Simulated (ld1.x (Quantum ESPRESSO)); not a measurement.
# Bismuth: generating and testing a PAW potential, part 2 of 2

Task: generate the file, and judge it by its errors in other configurations, its logarithmic derivatives, its ghosts and its cutoff.

ld1.x (Quantum ESPRESSO) 7.5; PBE, scalar-relativistic. The steps go on from the part before.

## Step 3: Testing the new file in other configurations

Bi.test.in reads:

```
 &input
   title='Bi', zed=83., rel=1, dft='PBE', iswitch=2,
   config='[Xe] 4f14 5d10 6s2 6p3'
 /
 &test
   file_pseudo='Bi.UPF', nconf=8,
   configts(1)='5s2 5p6 5d10 6s2 6p3',
   configts(2)='5s2 5p6 5d10 6s2 6p2',
   configts(3)='5s2 5p6 5d10 6s2 6p1',
   configts(4)='5s2 5p6 5d10 6s2 6p0',
   configts(5)='5s2 5p6 5d10 6s2 6p2.5',
   configts(6)='5s2 5p6 5d10 6s2 6p3.3',
   configts(7)='5s2 5p6 5d10 6s1 6p3',
   configts(8)='5s2 5p6 5d10 6s0 6p5'
 /
```

Launch:

```sh
$ ld1.x < Bi.test.in > Bi.test.out
```

Bi.test.out, the pseudopotential blocks, each with the warnings that came before it:

```text
     ---------------------- Testing the pseudopotential ----------------------

     Bi
     scalar relativistic calculation

     atomic number is 83.00   valence charge is 23.00
     dft =SLA  PW   PBX  PBC   lsd =0 sic =0 latt =0  beta=0.20 tr2=1.0E-14
     mesh =1283 r(mesh) = 100.09897 xmin = -7.00 dx = 0.01250

     n l     nl             e AE (Ry)        e PS (Ry)    De AE-PS (Ry)
     1 0     5S   1( 2.00)      -11.59733      -11.59697       -0.00036
     2 1     5P   1( 6.00)       -7.04542       -7.04498       -0.00044
     3 2     5D   1(10.00)       -1.99050       -1.99004       -0.00047
     2 0     6S   1( 2.00)       -1.06401       -1.06391       -0.00010
     3 1     6P   1( 3.00)       -0.33594       -0.33594        0.00001

     eps = 5.3E-15  iter = 19

     Etot =  -43061.551493 Ry,  -21530.775746 Ha, -585882.255013 eV
     Etotps = -1173.553234 Ry,    -586.776617 Ha,  -15967.005171 eV

     Ekin =     688.328885 Ry,     344.164443 Ha,    9365.191578 eV
     Encl =   -1426.444191 Ry,    -713.222096 Ha,  -19407.761925 eV
     Ehrt =     353.666697 Ry,     176.833348 Ha,    4811.880543 eV
     Ecxc =    -789.104625 Ry,    -394.552312 Ha,  -10736.315366 eV
     (Ecc =     -18.596229 Ry,      -9.298115 Ha,    -253.014588 eV)

     ---------------------- End of pseudopotential test ----------------------

     ---------------------- Testing the pseudopotential ----------------------

     Bi
     [...]
     n l     nl             e AE (Ry)        e PS (Ry)    De AE-PS (Ry)
     1 0     5S   1( 2.00)      -12.19578      -12.19561       -0.00017
     2 1     5P   1( 6.00)       -7.64384       -7.64835        0.00450
     3 2     5D   1(10.00)       -2.58649       -2.59512        0.00863  !
     2 0     6S   1( 2.00)       -1.62502       -1.62588        0.00085
     3 1     6P   1( 2.00)       -0.84073       -0.83851       -0.00222

     eps = 8.5E-15  iter = 15

     Etot =  -43060.969920 Ry,  -21530.484960 Ha, -585874.342311 eV
     Etotps = -1172.972214 Ry,    -586.486107 Ha,  -15959.099983 eV
     dEtot_ae =       0.581573 Ry
     dEtot_ps =       0.581021 Ry,   Delta E=       0.000552 Ry

     [...]
     ---------------------- End of pseudopotential test ----------------------

     Warning: n=1, l=0 expected 0 nodes, found 1
     ---------------------- Testing the pseudopotential ----------------------

     Bi
     [...]
     n l     nl             e AE (Ry)        e PS (Ry)    De AE-PS (Ry)
     1 0     5S   1( 2.00)      -12.88848      -12.88512       -0.00336
     2 1     5P   1( 6.00)       -8.33609       -8.34332        0.00723  !
     3 2     5D   1(10.00)       -3.27313       -3.29025        0.01711  !
     2 0     6S   1( 2.00)       -2.25679       -2.25665       -0.00014
     3 1     6P   1( 1.00)       -1.41074       -1.40246       -0.00829  !

     eps = 4.4E-15  iter = 22

     Etot =  -43059.849300 Ry,  -21529.924650 Ha, -585859.095501 eV
     Etotps = -1171.855999 Ry,    -585.927999 Ha,  -15943.913100 eV
     dEtot_ae =       1.702193 Ry
     dEtot_ps =       1.697236 Ry,   Delta E=       0.004957 Ry

     [...]
     ---------------------- End of pseudopotential test ----------------------

     Warning: n=2, l=1 expected 0 nodes, found 1
     ---------------------- Testing the pseudopotential ----------------------

     Bi
     [...]
     n l     nl             e AE (Ry)        e PS (Ry)    De AE-PS (Ry)
     1 0     5S   1( 2.00)      -13.65481      -13.64501       -0.00980  !
     2 1     5P   1( 6.00)       -9.10127       -9.10667        0.00540  !
     3 2     5D   1(10.00)       -4.02884       -4.05003        0.02119  !
     2 0     6S   1( 2.00)       -2.93979       -2.93675       -0.00304
     3 1     6P   1( 0.00)       -2.02934       -2.01201       -0.01733  !

     eps = 5.7E-15  iter = 21

     Etot =  -43058.133641 Ry,  -21529.066820 Ha, -585835.752762 eV
     Etotps = -1170.152159 Ry,    -585.076080 Ha,  -15920.731184 eV
     dEtot_ae =       3.417852 Ry
     dEtot_ps =       3.401075 Ry,   Delta E=       0.016777 Ry

     [...]
     ---------------------- End of pseudopotential test ----------------------

     ---------------------- Testing the pseudopotential ----------------------

     Bi
     [...]
     n l     nl             e AE (Ry)        e PS (Ry)    De AE-PS (Ry)
     1 0     5S   1( 2.00)      -11.88282      -11.88286        0.00004
     2 1     5P   1( 6.00)       -7.33094       -7.33296        0.00202
     3 2     5D   1(10.00)       -2.27515       -2.27892        0.00377
     2 0     6S   1( 2.00)       -1.33379       -1.33432        0.00053
     3 1     6P   1( 2.50)       -0.57861       -0.57794       -0.00067

     eps = 4.9E-15  iter = 15

     Etot =  -43061.323869 Ry,  -21530.661935 Ha, -585879.158035 eV
     Etotps = -1173.325635 Ry,    -586.662817 Ha,  -15963.908520 eV
     dEtot_ae =       0.227624 Ry
     dEtot_ps =       0.227600 Ry,   Delta E=       0.000024 Ry

     [...]
     ---------------------- End of pseudopotential test ----------------------

     ---------------------- Testing the pseudopotential ----------------------

     Bi
     [...]
     n l     nl             e AE (Ry)        e PS (Ry)    De AE-PS (Ry)
     1 0     5S   1( 2.00)      -11.44193      -11.44122       -0.00070
     2 1     5P   1( 6.00)       -6.88998       -6.88837       -0.00161
     3 2     5D   1(10.00)       -1.83530       -1.83297       -0.00233
     2 0     6S   1( 2.00)       -0.91510       -0.91461       -0.00050
     3 1     6P   1( 3.30)       -0.20185       -0.20195        0.00010

     eps = 3.0E-15  iter = 14

     Etot =  -43061.631878 Ry,  -21530.815939 Ha, -585883.348711 eV
     Etotps = -1173.633671 Ry,    -586.816836 Ha,  -15968.099571 eV
     dEtot_ae =      -0.080385 Ry
     dEtot_ps =      -0.080437 Ry,   Delta E=       0.000052 Ry

     [...]
     ---------------------- End of pseudopotential test ----------------------

     ---------------------- Testing the pseudopotential ----------------------

     Bi
     [...]
     n l     nl             e AE (Ry)        e PS (Ry)    De AE-PS (Ry)
     1 0     5S   1( 2.00)      -12.32885      -12.32484       -0.00400
     2 1     5P   1( 6.00)       -7.77577       -7.76423       -0.01154  !
     3 2     5D   1(10.00)       -2.70890       -2.69105       -0.01785  !
     2 0     6S   1( 1.00)       -1.70451       -1.70170       -0.00281
     3 1     6P   1( 3.00)       -0.89849       -0.90170        0.00321

     eps = 9.7E-15  iter = 15

     Etot =  -43060.174780 Ry,  -21530.087390 Ha, -585863.523873 eV
     Etotps = -1172.177535 Ry,    -586.088767 Ha,  -15948.287825 eV
     dEtot_ae =       1.376713 Ry
     dEtot_ps =       1.375700 Ry,   Delta E=       0.001014 Ry

     [...]
     ---------------------- End of pseudopotential test ----------------------
```

1 test gave no usable energy difference (5s2 5p6 5d10 6s0 6p5); the test run stopped with "negative rho".

The tests as a table, with energies relative to 5s2 5p6 5d10 6s2 6p3. A star marks tests that logged a warning.

```tsv
valence configuration	charge	ΔE all-electron (eV)	error AE − PS (meV)
5s2 5p6 5d10 6s2 6p2	+1	7.913	+7.5
5s2 5p6 5d10 6s2 6p1 *	+2	23.160	+67
5s2 5p6 5d10 6s2 6p0 *	+3	46.502	+228
5s2 5p6 5d10 6s2 6p2.5	+0.5	3.097	+0.3
5s2 5p6 5d10 6s2 6p3.3	-0.3	-1.094	+0.7
5s2 5p6 5d10 6s1 6p3	+1	18.731	+14
```

## Step 4: Scattering by logarithmic derivatives

Taken from the files of the generation run. The phase is arctan(r·u′/u) with u = r·R, unwrapped, with energies in Ry. A pole is an energy at which the radial function vanishes at the test radius. The pseudo phase is shifted by a multiple of π to meet the all-electron one at the reference energy. Levels narrower than the energy grid can be missing from the poles. The last column is the largest difference on the grid between −1 and +1 Ry.

```tsv
channel	radius (bohr)	reference (Ry)	poles AE	poles PS	window around the reference with phases within 0.05 rad (Ry)	largest difference near zero (rad)
s	2.34	-1.06	-11.57, 0.95	-11.56, 0.95	above -11.6	0.001
p	2.34	-0.34	-7.01, 3.13	-7.01, 3.09	the whole range	0.001
d	2.34	-1.99	-1.75	-1.75	the whole range	0.002
```

Phases (rad) along the scan:

| E (Ry) | d AE | d PS | p AE | p PS |
| --- | --- | --- | --- | --- |
| -14.00 | 1.455 | 1.456 | 1.451 | 1.451 |
| -13.04 | 1.451 | 1.452 | 1.446 | 1.446 |
| -12.08 | 1.446 | 1.447 | 1.441 | 1.441 |
| -11.12 | 1.440 | 1.442 | 1.434 | 1.434 |
| -10.16 | 1.434 | 1.435 | 1.427 | 1.427 |
| -9.20 | 1.426 | 1.428 | 1.417 | 1.417 |
| -8.24 | 1.417 | 1.419 | 1.404 | 1.404 |
| -7.28 | 1.407 | 1.409 | 1.357 | 1.357 |
| -6.32 | 1.393 | 1.395 | -1.745 | -1.745 |
| -5.36 | 1.375 | 1.377 | -1.772 | -1.772 |
| -4.40 | 1.347 | 1.350 | -1.801 | -1.801 |
| -3.44 | 1.295 | 1.299 | -1.843 | -1.843 |
| -2.48 | 1.046 | 1.053 | -1.915 | -1.915 |
| -1.52 | -1.669 | -1.668 | -2.071 | -2.071 |
| -0.56 | -1.822 | -1.819 | -2.616 | -2.616 |
| 0.40 | -1.956 | -1.954 | -4.041 | -4.042 |
| 1.36 | -2.259 | -2.259 | -4.498 | -4.500 |
| 2.32 | -3.364 | -3.331 | -4.644 | -4.646 |
| 3.28 | -4.280 | -4.243 | -4.723 | -4.726 |
| 4.24 | -4.525 | -4.492 | -4.781 | -4.787 |

## Step 5: Plane-wave convergence, by spherical Bessel functions

This step uses the generator's waves and projectors in a separate script. Basis: spherical Bessel functions vanishing at 20 bohr, q² up to the cutoff; potential fixed at the reference.

All-electron valence levels (Ry): 5s -11.5973, 6s -1.0640, 5p -7.0454, 6p -0.3359, 5d -1.9905. The lowest levels of each channel (Ry) by cutoff; the last column sums, over occupied levels, occupation times the distance from the level at 400 Ry. A positive value at high cutoff is not a bound level.

```
cutoff (Ry)      s #1     s #2     p #1     p #2     d #1    f #1  Σ f·Δε (mRy)
          8   -9.6736  -0.6327  -5.6094  -0.1266  -0.4592  0.1073       29270.6
         12  -10.7251  -0.8006  -6.5270  -0.1779  -1.6810  0.1073        8954.2
         18  -11.3526  -0.9397  -6.9352  -0.2177  -1.9746  0.1073        1917.1
         25  -11.5369  -1.0037  -7.0302  -0.2444  -1.9897  0.1073         618.6
         35  -11.5945  -1.0479  -7.0442  -0.2889  -1.9903  0.1073         191.8
         50  -11.5963  -1.0627  -7.0450  -0.3336  -1.9905  0.1073          16.8
         55  -11.5967  -1.0636  -7.0452  -0.3350  -1.9906  0.1073           8.8
         60  -11.5970  -1.0640  -7.0453  -0.3351  -1.9906  0.1073           6.3
         80  -11.5973  -1.0643  -7.0454  -0.3360  -1.9906  0.1073           1.8
        100  -11.5973  -1.0644  -7.0454  -0.3361  -1.9906  0.1073           0.8
        120  -11.5974  -1.0644  -7.0454  -0.3362  -1.9906  0.1073           0.3
        400  -11.5974  -1.0644  -7.0455  -0.3362  -1.9906  0.1073           0.0
```

The sum stays within 10 mRy from 55 Ry and within 1 mRy from 100 Ry. The sum leaves out empty levels, which can need more. Ghost test: no level below the all-electron spectrum of its channel (s, p, d, f tested).

## Step 6: Summary of results

What follows sums up all 2 parts.

| quantity | value |
| --- | --- |
| cutoffs for 10 and 1 mRy, occupied levels | 55 Ry and 100 Ry |
| bound ghosts | none found |
| largest test error (AE − PS) | +228 meV, for 5s2 5p6 5d10 6s2 6p0 (one of 2 tests with a warning) (1 test unsolved) |
| largest phase difference near zero energy, channels read | 0.002 rad |
| lowest eigenvalue of the overlap (Bessel basis) | 0.095 (p) |

In words: By total energies transferability is poor: the largest error is 228 meV on 46.5 eV, for 5s2 5p6 5d10 6s2 6p0. That test lies far up in energy; among those under 40 eV, nearer to bonding, the largest error is 67 meV. By its cutoff, 55 Ry for the looser tolerance, it is of middling hardness. The slowest occupied level is 6p: taken alone it needs 70 Ry to come within 1 mRy, against 55 Ry for 6s. The Bessel-basis test finds no level below the valence levels. Near zero energy the phases of the channels with partial waves agree within 0.002 rad. Note that the frozen 4f shell (-153 eV) lies hardly deeper, if at all, than the valence 5s shell (-158 eV). These are tests on the free atom; a crystal test is still owed.

The calculation behind this took 2.1 s (wall time) on one thread of Arm Neoverse V2. The machine was shared, so the time is rough.
